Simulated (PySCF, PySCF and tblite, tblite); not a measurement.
# C₆H₉N: a scan of pseudorotation, part 2 of 4

PySCF and tblite. Atoms count from 0.

## 8. Shieldings, coordinate held at 288: B3LYP/pcSseg-1

Job settings and geometry (Å):

```
{"job": {"kind": "nmr", "xc": "B3LYP", "basis": "pcSseg-1", "every": 2, "pop": false}, "charge": 0, "multiplicity": 1}
N      2.800574     0.092967     1.049453
C      1.927902     0.322844     0.347341
C      0.824289     0.604921    -0.537858
C     -0.344867     1.219521     0.242383
C     -0.963677     0.013803     0.948620
C     -0.770537    -1.171312    -0.014896
C      0.226333    -0.700865    -1.087141
H      1.190481     1.260031    -1.334156
H     -0.023917     1.992731     0.939768
H     -1.052052     1.656778    -0.464493
H     -2.012222     0.179084     1.191210
H     -0.426813    -0.173417     1.879462
H     -1.713902    -1.462406    -0.476199
H     -0.383757    -2.037398     0.520416
H      0.996207    -1.445087    -1.289510
H     -0.290263    -0.484121    -2.023016
```

What it wrote:

```text
coarse grid: 13160 points
cycle   1  E = -288.6388991712  dE =  8.466e-01  |g| = 5.236e-01  |ddm| = 3.594e+00
cycle   2  E = -288.4891232614  dE =  1.498e-01  |g| = 9.839e-01  |ddm| = 1.300e+00
cycle   3  E = -288.6999495763  dE = -2.108e-01  |g| = 1.976e-01  |ddm| = 8.592e-01
cycle   4  E = -288.7084143659  dE = -8.465e-03  |g| = 5.529e-02  |ddm| = 1.761e-01
cycle   5  E = -288.7090886390  dE = -6.743e-04  |g| = 9.463e-03  |ddm| = 5.688e-02
cycle   6  E = -288.7091085961  dE = -1.996e-05  |g| = 2.314e-03  |ddm| = 1.149e-02
cycle   7  E = -288.7091099072  dE = -1.311e-06  |g| = 2.695e-04  |ddm| = 3.086e-03
final grid: 126592 points
cycle   8  E = -288.7670453000  dE = -4.088e-05  |g| = 6.360e-03  |ddm| = 2.614e-02
cycle   9  E = -288.7670366678  dE =  8.632e-06  |g| = 8.727e-03  |ddm| = 1.274e-02
cycle  10  E = -288.7670552446  dE = -1.858e-05  |g| = 1.543e-03  |ddm| = 7.754e-03
cycle  11  E = -288.7670556824  dE = -4.379e-07  |g| = 5.574e-04  |ddm| = 1.405e-03
cycle  12  E = -288.7670557463  dE = -6.383e-08  |g| = 8.074e-05  |ddm| = 3.867e-04
cycle  13  E = -288.7670557478  dE = -1.517e-09  |g| = 2.196e-05  |ddm| = 1.042e-04
cycle  14  E = -288.7670557479  dE = -1.132e-10  |g| = 3.906e-06  |ddm| = 2.596e-05
converged SCF energy = -288.7670557479

GIAO shielding tensors (ppm)
atom      isotropic    diamagn.    paramagn.     s11        s22        s33       span
  0 N      -33.422     342.194    -375.616   -207.171   -180.924    287.829    495.001
  1 C       55.615     260.914    -205.298    -70.933    -57.375    295.153    366.087
  2 C      150.587     250.092     -99.505    134.372    156.457    160.932     26.559
  3 C      144.808     246.638    -101.830    119.949    150.672    163.804     43.855
  4 C      154.311     247.077     -92.766    124.601    166.871    171.461     46.860
  5 C      156.923     246.434     -89.511    125.786    170.381    174.600     48.814
  6 C      146.498     246.768    -100.270    118.210    151.918    169.365     51.155
  7 H       29.079      29.357      -0.278     24.721     26.858     35.656     10.935
  8 H       29.807      30.105      -0.298     25.740     27.407     36.273     10.533
  9 H       30.269      30.810      -0.541     25.671     27.951     37.185     11.514
 10 H       29.946      29.670       0.276     25.130     27.696     37.013     11.883
 11 H       29.689      30.983      -1.295     25.777     27.389     35.899     10.122
 12 H       30.023      29.823       0.200     24.801     28.103     37.163     12.362
 13 H       29.756      30.226      -0.470     25.278     27.558     36.433     11.155
 14 H       29.698      30.105      -0.407     25.535     27.798     35.762     10.227
 15 H       30.055      30.617      -0.563     24.839     28.225     37.100     12.262
```

Wall time 17 s (1 thread of Arm Neoverse V2, shared host); peak memory 0.81 GiB.

Key values: HOMO -8.81 eV, LUMO 0.25 eV; dipole 4.05 D.

## 9. Shieldings, coordinate held at 36: B3LYP/pcSseg-1

Job settings and geometry (Å):

```
{"job": {"kind": "nmr", "xc": "B3LYP", "basis": "pcSseg-1", "every": 2, "pop": false}, "charge": 0, "multiplicity": 1}
N      3.253160     0.920539    -0.233833
C      2.139609     0.734598    -0.416683
C      0.736584     0.488371    -0.618049
C     -0.126885     1.116064     0.503207
C     -1.148068     0.037978     0.903672
C     -1.067848    -1.022949    -0.193889
C      0.405316    -1.013006    -0.583851
H      0.455169     0.905644    -1.590845
H      0.494648     1.400504     1.352550
H     -0.619364     2.016414     0.136940
H     -2.151340     0.448456     1.004065
H     -0.869212    -0.404028     1.860655
H     -1.678813    -0.728162    -1.048813
H     -1.402614    -2.001096     0.146684
H      1.002589    -1.506576     0.185192
H      0.599511    -1.498715    -1.539020
```

What it wrote:

```text
coarse grid: 13160 points
cycle   1  E = -288.6386456400  dE =  8.470e-01  |g| = 5.258e-01  |ddm| = 3.628e+00
cycle   2  E = -288.4841265458  dE =  1.545e-01  |g| = 9.990e-01  |ddm| = 1.363e+00
cycle   3  E = -288.7002070652  dE = -2.161e-01  |g| = 1.940e-01  |ddm| = 9.132e-01
cycle   4  E = -288.7084200457  dE = -8.213e-03  |g| = 5.476e-02  |ddm| = 1.731e-01
cycle   5  E = -288.7090872082  dE = -6.672e-04  |g| = 1.115e-02  |ddm| = 5.942e-02
cycle   6  E = -288.7091161155  dE = -2.891e-05  |g| = 2.163e-03  |ddm| = 1.284e-02
cycle   7  E = -288.7091172335  dE = -1.118e-06  |g| = 2.472e-04  |ddm| = 2.734e-03
final grid: 126592 points
cycle   8  E = -288.7675184855  dE = -3.983e-05  |g| = 6.306e-03  |ddm| = 2.642e-02
cycle   9  E = -288.7675103135  dE =  8.172e-06  |g| = 8.544e-03  |ddm| = 1.222e-02
cycle  10  E = -288.7675284107  dE = -1.810e-05  |g| = 1.246e-03  |ddm| = 7.430e-03
cycle  11  E = -288.7675286686  dE = -2.579e-07  |g| = 6.032e-04  |ddm| = 1.336e-03
cycle  12  E = -288.7675287429  dE = -7.434e-08  |g| = 8.527e-05  |ddm| = 4.188e-04
cycle  13  E = -288.7675287447  dE = -1.720e-09  |g| = 1.908e-05  |ddm| = 9.948e-05
cycle  14  E = -288.7675287447  dE = -8.163e-11  |g| = 2.873e-06  |ddm| = 2.183e-05
converged SCF energy = -288.7675287447

GIAO shielding tensors (ppm)
atom      isotropic    diamagn.    paramagn.     s11        s22        s33       span
  0 N      -30.746     341.699    -372.444   -191.396   -187.293    286.451    477.847
  1 C       55.366     258.696    -203.330    -67.506    -62.481    296.086    363.592
  2 C      153.204     249.196     -95.992    128.457    161.499    169.657     41.200
  3 C      147.492     246.438     -98.946    111.431    157.850    173.197     61.766
  4 C      152.409     246.827     -94.418    123.792    163.889    169.547     45.755
  5 C      149.045     247.466     -98.421    122.689    159.414    165.032     42.342
  6 C      142.394     246.416    -104.022    114.544    151.674    160.964     46.421
  7 H       29.408      29.761      -0.353     25.778     27.081     35.366      9.588
  8 H       29.802      30.552      -0.749     24.973     29.011     35.423     10.450
  9 H       29.660      30.045      -0.384     24.694     28.347     35.939     11.245
 10 H       29.969      29.471       0.498     25.210     27.651     37.045     11.835
 11 H       30.054      30.507      -0.453     25.277     28.259     36.624     11.347
 12 H       30.428      30.639      -0.212     25.997     28.217     37.069     11.072
 13 H       29.949      29.507       0.443     25.439     27.254     37.155     11.717
 14 H       30.190      31.071      -0.881     25.947     29.109     35.513      9.566
 15 H       29.669      29.748      -0.078     25.302     27.804     35.903     10.601
```

It took 17 s on 1 thread of Arm Neoverse V2, shared host; peak memory 0.76 GiB.

In short: HOMO -8.75 eV, LUMO 0.34 eV; dipole 4.32 D.

## 10. Shieldings, coordinate held at 108: B3LYP/pcSseg-1

Job settings and geometry (Å):

```
{"job": {"kind": "nmr", "xc": "B3LYP", "basis": "pcSseg-1", "every": 2, "pop": false}, "charge": 0, "multiplicity": 1}
N      3.225200     1.068630    -0.549150
C      2.103693     0.845805    -0.572000
C      0.697187     0.546954    -0.576443
C     -0.002966     0.969663     0.721797
C     -1.315578     0.190025     0.668576
C     -0.974889    -1.141418    -0.024789
C      0.422356    -0.964930    -0.643158
H      0.233686     1.055162    -1.429459
H      0.597402     0.656644     1.577897
H     -0.154392     2.046524     0.781765
H     -2.045256     0.745259     0.077328
H     -1.735068     0.039691     1.661708
H     -1.713521    -1.373858    -0.791322
H     -0.971829    -1.964049     0.689079
H      1.172776    -1.492605    -0.051841
H      0.475932    -1.339240    -1.664716
```

What it wrote:

```text
coarse grid: 13160 points
cycle   1  E = -288.6397012552  dE =  8.435e-01  |g| = 5.228e-01  |ddm| = 3.639e+00
cycle   2  E = -288.4871847039  dE =  1.525e-01  |g| = 9.938e-01  |ddm| = 1.360e+00
cycle   3  E = -288.7005728545  dE = -2.134e-01  |g| = 1.928e-01  |ddm| = 9.103e-01
cycle   4  E = -288.7086733085  dE = -8.100e-03  |g| = 5.487e-02  |ddm| = 1.724e-01
cycle   5  E = -288.7093451085  dE = -6.718e-04  |g| = 1.130e-02  |ddm| = 6.007e-02
cycle   6  E = -288.7093748797  dE = -2.977e-05  |g| = 2.109e-03  |ddm| = 1.296e-02
cycle   7  E = -288.7093759458  dE = -1.066e-06  |g| = 2.267e-04  |ddm| = 2.735e-03
final grid: 126592 points
cycle   8  E = -288.7677092980  dE = -4.198e-05  |g| = 5.902e-03  |ddm| = 2.865e-02
cycle   9  E = -288.7677031511  dE =  6.147e-06  |g| = 7.746e-03  |ddm| = 1.144e-02
cycle  10  E = -288.7677180920  dE = -1.494e-05  |g| = 1.052e-03  |ddm| = 6.775e-03
cycle  11  E = -288.7677182566  dE = -1.646e-07  |g| = 6.219e-04  |ddm| = 1.280e-03
cycle  12  E = -288.7677183346  dE = -7.805e-08  |g| = 1.002e-04  |ddm| = 4.407e-04
cycle  13  E = -288.7677183370  dE = -2.329e-09  |g| = 2.063e-05  |ddm| = 1.050e-04
cycle  14  E = -288.7677183371  dE = -9.550e-11  |g| = 3.769e-06  |ddm| = 2.345e-05
converged SCF energy = -288.7677183371

GIAO shielding tensors (ppm)
atom      isotropic    diamagn.    paramagn.     s11        s22        s33       span
  0 N      -32.113     341.686    -373.800   -194.383   -191.763    289.806    484.189
  1 C       56.697     258.318    -201.621    -63.943    -61.784    295.820    359.763
  2 C      151.226     249.230     -98.004    128.134    157.419    168.127     39.993
  3 C      142.887     246.704    -103.817    114.076    150.373    164.212     50.136
  4 C      152.269     246.893     -94.623    122.511    164.471    169.826     47.315
  5 C      155.464     246.626     -91.162    123.409    170.352    172.633     49.223
  6 C      145.398     246.625    -101.227    112.258    153.582    170.353     58.095
  7 H       29.624      30.054      -0.430     25.799     27.804     35.270      9.470
  8 H       30.204      31.108      -0.904     25.933     29.120     35.560      9.627
  9 H       29.715      29.862      -0.147     25.319     27.871     35.954     10.635
 10 H       30.192      30.276      -0.084     25.165     28.352     37.060     11.894
 11 H       29.901      29.490       0.412     25.296     27.594     36.814     11.518
 12 H       30.025      29.729       0.296     24.902     28.132     37.041     12.139
 13 H       29.925      29.831       0.094     25.007     28.034     36.734     11.727
 14 H       30.025      30.917      -0.892     25.157     29.358     35.559     10.402
 15 H       29.614      29.783      -0.170     25.023     28.102     35.715     10.692
```

Wall time 17 s (1 thread of Arm Neoverse V2, shared host); peak memory 0.82 GiB.

In short: HOMO -8.76 eV, LUMO 0.38 eV; dipole 4.31 D.

## 11. Shieldings, coordinate held at 180: B3LYP/pcSseg-1

Job settings and geometry (Å):

```
{"job": {"kind": "nmr", "xc": "B3LYP", "basis": "pcSseg-1", "every": 2, "pop": false}, "charge": 0, "multiplicity": 1}
N      3.218042     0.430864     0.191605
C      2.131034     0.511469    -0.154447
C      0.753447     0.591712    -0.567901
C     -0.133621     1.087924     0.599117
C     -1.328712     0.135947     0.615150
C     -0.718334    -1.196671     0.193382
C      0.212056    -0.806324    -0.953722
H      0.701575     1.274533    -1.421190
H      0.417506     1.009290     1.538430
H     -0.428867     2.127792     0.466926
H     -2.072040     0.451781    -0.119436
H     -1.805224     0.092370     1.593072
H     -1.466389    -1.926370    -0.112792
H     -0.140861    -1.616735     1.018579
H      1.017748    -1.525695    -1.098150
H     -0.350958    -0.735018    -1.885204
```

What it wrote:

```text
coarse grid: 13160 points
cycle   1  E = -288.6378695642  dE =  8.486e-01  |g| = 5.278e-01  |ddm| = 3.600e+00
cycle   2  E = -288.4820990295  dE =  1.558e-01  |g| = 1.001e+00  |ddm| = 1.333e+00
cycle   3  E = -288.6999352807  dE = -2.178e-01  |g| = 1.952e-01  |ddm| = 8.855e-01
cycle   4  E = -288.7082492362  dE = -8.314e-03  |g| = 5.466e-02  |ddm| = 1.729e-01
cycle   5  E = -288.7089110780  dE = -6.618e-04  |g| = 1.065e-02  |ddm| = 5.761e-02
cycle   6  E = -288.7089370760  dE = -2.600e-05  |g| = 2.263e-03  |ddm| = 1.222e-02
cycle   7  E = -288.7089383051  dE = -1.229e-06  |g| = 2.861e-04  |ddm| = 2.870e-03
final grid: 126592 points
cycle   8  E = -288.7671182079  dE = -3.980e-05  |g| = 5.864e-03  |ddm| = 2.518e-02
cycle   9  E = -288.7671118767  dE =  6.331e-06  |g| = 7.771e-03  |ddm| = 1.162e-02
cycle  10  E = -288.7671268605  dE = -1.498e-05  |g| = 1.065e-03  |ddm| = 6.823e-03
cycle  11  E = -288.7671270329  dE = -1.724e-07  |g| = 6.026e-04  |ddm| = 1.214e-03
cycle  12  E = -288.7671271065  dE = -7.359e-08  |g| = 9.337e-05  |ddm| = 4.105e-04
cycle  13  E = -288.7671271086  dE = -2.030e-09  |g| = 2.090e-05  |ddm| = 1.041e-04
cycle  14  E = -288.7671271086  dE = -9.641e-11  |g| = 3.793e-06  |ddm| = 2.367e-05
converged SCF energy = -288.7671271086

GIAO shielding tensors (ppm)
atom      isotropic    diamagn.    paramagn.     s11        s22        s33       span
  0 N      -29.290     341.715    -371.005   -195.417   -175.021    282.568    477.985
  1 C       53.704     259.781    -206.077    -73.409    -61.783    296.303    369.712
  2 C      155.839     249.419     -93.581    131.139    167.497    168.879     37.740
  3 C      144.185     246.367    -102.182    114.521    152.231    165.804     51.283
  4 C      148.715     247.544     -98.829    122.903    157.690    165.553     42.650
  5 C      150.218     246.937     -96.719    125.656    158.848    166.149     40.493
  6 C      144.260     246.578    -102.318    113.198    154.994    164.587     51.388
  7 H       29.207      29.408      -0.201     25.567     26.573     35.481      9.914
  8 H       29.971      30.866      -0.895     25.102     29.329     35.481     10.379
  9 H       29.547      29.724      -0.178     25.009     27.858     35.773     10.764
 10 H       30.477      30.708      -0.231     25.927     28.214     37.288     11.361
 11 H       29.874      29.612       0.263     25.410     27.134     37.079     11.669
 12 H       29.995      29.541       0.454     25.407     27.280     37.299     11.892
 13 H       30.142      30.943      -0.800     26.182     28.017     36.228     10.046
 14 H       29.672      30.207      -0.535     25.304     28.255     35.459     10.154
 15 H       29.963      30.561      -0.598     24.981     28.297     36.612     11.630
```

Wall time 17 s (1 thread of Arm Neoverse V2, shared host); peak memory 0.82 GiB.

This run: HOMO -8.77 eV, LUMO 0.28 eV; dipole 4.26 D.

## 12. Shieldings, coordinate held at 252: B3LYP/pcSseg-1

Job settings and geometry (Å):

```
{"job": {"kind": "nmr", "xc": "B3LYP", "basis": "pcSseg-1", "every": 2, "pop": false}, "charge": 0, "multiplicity": 1}
N      2.838087    -0.045498     0.950691
C      1.952043     0.234180     0.284206
C      0.828929     0.589026    -0.548923
C     -0.285422     1.228823     0.296064
C     -1.093831     0.047963     0.859855
C     -0.641424    -1.200139     0.080462
C      0.157071    -0.670728    -1.109970
H      1.190028     1.258951    -1.335501
H      0.119001     1.864585     1.083530
H     -0.908628     1.845466    -0.353089
H     -2.161712     0.224642     0.734208
H     -0.902764    -0.078780     1.924741
H     -1.482522    -1.814881    -0.236233
H      0.007034    -1.813734     0.706869
H      0.875964    -1.397323    -1.486795
H     -0.509732    -0.383405    -1.924624
```

What it wrote:

```text
coarse grid: 13160 points
cycle   1  E = -288.6383879751  dE =  8.457e-01  |g| = 5.236e-01  |ddm| = 3.594e+00
cycle   2  E = -288.4884485592  dE =  1.499e-01  |g| = 9.843e-01  |ddm| = 1.300e+00
cycle   3  E = -288.6994492452  dE = -2.110e-01  |g| = 1.975e-01  |ddm| = 8.593e-01
cycle   4  E = -288.7079037238  dE = -8.454e-03  |g| = 5.532e-02  |ddm| = 1.760e-01
cycle   5  E = -288.7085788565  dE = -6.751e-04  |g| = 9.461e-03  |ddm| = 5.689e-02
cycle   6  E = -288.7085988002  dE = -1.994e-05  |g| = 2.316e-03  |ddm| = 1.149e-02
cycle   7  E = -288.7086001139  dE = -1.314e-06  |g| = 2.698e-04  |ddm| = 3.088e-03
final grid: 126592 points
cycle   8  E = -288.7670327211  dE = -4.172e-05  |g| = 6.050e-03  |ddm| = 2.579e-02
cycle   9  E = -288.7670256444  dE =  7.077e-06  |g| = 8.104e-03  |ddm| = 1.188e-02
cycle  10  E = -288.7670417926  dE = -1.615e-05  |g| = 1.335e-03  |ddm| = 7.235e-03
cycle  11  E = -288.7670420859  dE = -2.933e-07  |g| = 6.399e-04  |ddm| = 1.348e-03
cycle  12  E = -288.7670421701  dE = -8.418e-08  |g| = 7.774e-05  |ddm| = 4.291e-04
cycle  13  E = -288.7670421715  dE = -1.360e-09  |g| = 2.394e-05  |ddm| = 1.004e-04
cycle  14  E = -288.7670421716  dE = -1.363e-10  |g| = 4.105e-06  |ddm| = 2.804e-05
converged SCF energy = -288.7670421716

GIAO shielding tensors (ppm)
atom      isotropic    diamagn.    paramagn.     s11        s22        s33       span
  0 N      -33.479     342.189    -375.667   -207.349   -180.846    287.760    495.108
  1 C       55.604     260.907    -205.303    -70.979    -57.364    295.155    366.135
  2 C      150.550     250.110     -99.560    134.343    156.400    160.906     26.563
  3 C      146.401     246.758    -100.357    118.060    151.831    169.311     51.251
  4 C      156.900     246.428     -89.528    125.724    170.417    174.558     48.834
  5 C      154.343     247.084     -92.740    124.634    166.837    171.559     46.925
  6 C      144.846     246.648    -101.801    119.908    150.787    163.844     43.935
  7 H       29.072      29.353      -0.281     24.718     26.849     35.649     10.931
  8 H       29.691      30.135      -0.444     25.528     27.796     35.748     10.220
  9 H       30.045      30.627      -0.582     24.829     28.220     37.087     12.258
 10 H       30.021      29.838       0.183     24.798     28.105     37.159     12.361
 11 H       29.752      30.242      -0.490     25.271     27.557     36.428     11.157
 12 H       29.949      29.654       0.295     25.136     27.694     37.017     11.881
 13 H       29.695      30.973      -1.278     25.784     27.392     35.909     10.126
 14 H       29.812      30.080      -0.268     25.740     27.415     36.280     10.540
 15 H       30.273      30.799      -0.527     25.668     27.958     37.191     11.523
```

Wall time 17 s (1 thread of Arm Neoverse V2, shared host); peak memory 0.82 GiB.

Key values: HOMO -8.81 eV, LUMO 0.25 eV; dipole 4.05 D.

## 13. Shieldings, coordinate held at 324: B3LYP/pcSseg-1

Job settings and geometry (Å):

```
{"job": {"kind": "nmr", "xc": "B3LYP", "basis": "pcSseg-1", "every": 2, "pop": false}, "charge": 0, "multiplicity": 1}
N      2.910512     0.406119     0.916055
C      1.978275     0.502738     0.260913
C      0.792026     0.612353    -0.552456
C     -0.360172     1.185267     0.288213
C     -0.907371    -0.050870     0.992270
C     -0.921154    -1.103652    -0.116791
C      0.310309    -0.792960    -0.985441
H      1.032074     1.248589    -1.409327
H     -0.024279     1.957782     0.979029
H     -1.117054     1.609999    -0.373290
H     -1.892973     0.113027     1.424752
H     -0.224413    -0.350205     1.789599
H     -1.831802    -0.996892    -0.708844
H     -0.894790    -2.117450     0.279003
H      1.100044    -1.529005    -0.827884
H      0.055881    -0.799356    -2.044960
```

What it wrote:

```text
coarse grid: 13160 points
cycle   1  E = -288.6372208118  dE =  8.492e-01  |g| = 5.260e-01  |ddm| = 3.589e+00
cycle   2  E = -288.4844397042  dE =  1.528e-01  |g| = 9.925e-01  |ddm| = 1.310e+00
cycle   3  E = -288.6988392471  dE = -2.144e-01  |g| = 1.967e-01  |ddm| = 8.671e-01
cycle   4  E = -288.7072420271  dE = -8.403e-03  |g| = 5.503e-02  |ddm| = 1.745e-01
cycle   5  E = -288.7079105529  dE = -6.685e-04  |g| = 9.880e-03  |ddm| = 5.671e-02
cycle   6  E = -288.7079325007  dE = -2.195e-05  |g| = 2.320e-03  |ddm| = 1.173e-02
cycle   7  E = -288.7079338072  dE = -1.306e-06  |g| = 2.937e-04  |ddm| = 3.031e-03
final grid: 126592 points
cycle   8  E = -288.7668058584  dE = -4.068e-05  |g| = 6.116e-03  |ddm| = 2.675e-02
cycle   9  E = -288.7667985501  dE =  7.308e-06  |g| = 8.222e-03  |ddm| = 1.203e-02
cycle  10  E = -288.7668152286  dE = -1.668e-05  |g| = 1.202e-03  |ddm| = 7.222e-03
cycle  11  E = -288.7668154617  dE = -2.331e-07  |g| = 6.022e-04  |ddm| = 1.247e-03
cycle  12  E = -288.7668155360  dE = -7.424e-08  |g| = 8.336e-05  |ddm| = 4.048e-04
cycle  13  E = -288.7668155376  dE = -1.600e-09  |g| = 2.236e-05  |ddm| = 9.852e-05
cycle  14  E = -288.7668155377  dE = -1.149e-10  |g| = 4.260e-06  |ddm| = 2.597e-05
converged SCF energy = -288.7668155377

GIAO shielding tensors (ppm)
atom      isotropic    diamagn.    paramagn.     s11        s22        s33       span
  0 N      -30.900     342.028    -372.928   -203.765   -172.204    283.268    487.033
  1 C       53.966     260.669    -206.703    -74.881    -59.159    295.938    370.819
  2 C      153.012     249.846     -96.834    133.249    160.397    165.391     32.143
  3 C      143.748     246.740    -102.992    119.722    154.460    157.061     37.339
  4 C      151.052     247.172     -96.119    125.919    162.580    164.658     38.740
  5 C      152.783     246.646     -93.863    125.246    163.191    169.912     44.666
  6 C      148.011     246.663     -98.652    118.164    154.151    171.718     53.554
  7 H       29.091      29.336      -0.245     25.036     26.706     35.531     10.495
  8 H       29.772      30.181      -0.409     25.615     27.551     36.148     10.533
  9 H       30.299      30.846      -0.547     25.832     27.944     37.122     11.290
 10 H       30.011      29.698       0.314     25.395     27.321     37.318     11.923
 11 H       29.912      31.200      -1.288     26.245     27.729     35.761      9.517
 12 H       30.280      30.280       0.001     25.060     28.347     37.434     12.374
 13 H       29.792      29.663       0.128     25.308     27.333     36.734     11.426
 14 H       29.730      30.376      -0.646     24.987     28.728     35.474     10.486
 15 H       29.763      30.119      -0.356     24.608     28.158     36.523     11.915
```

Wall time 17 s (1 thread of Arm Neoverse V2, shared host); peak memory 0.84 GiB.

In short: HOMO -8.80 eV, LUMO 0.27 eV; dipole 4.11 D.

[end of part 2 of 4]
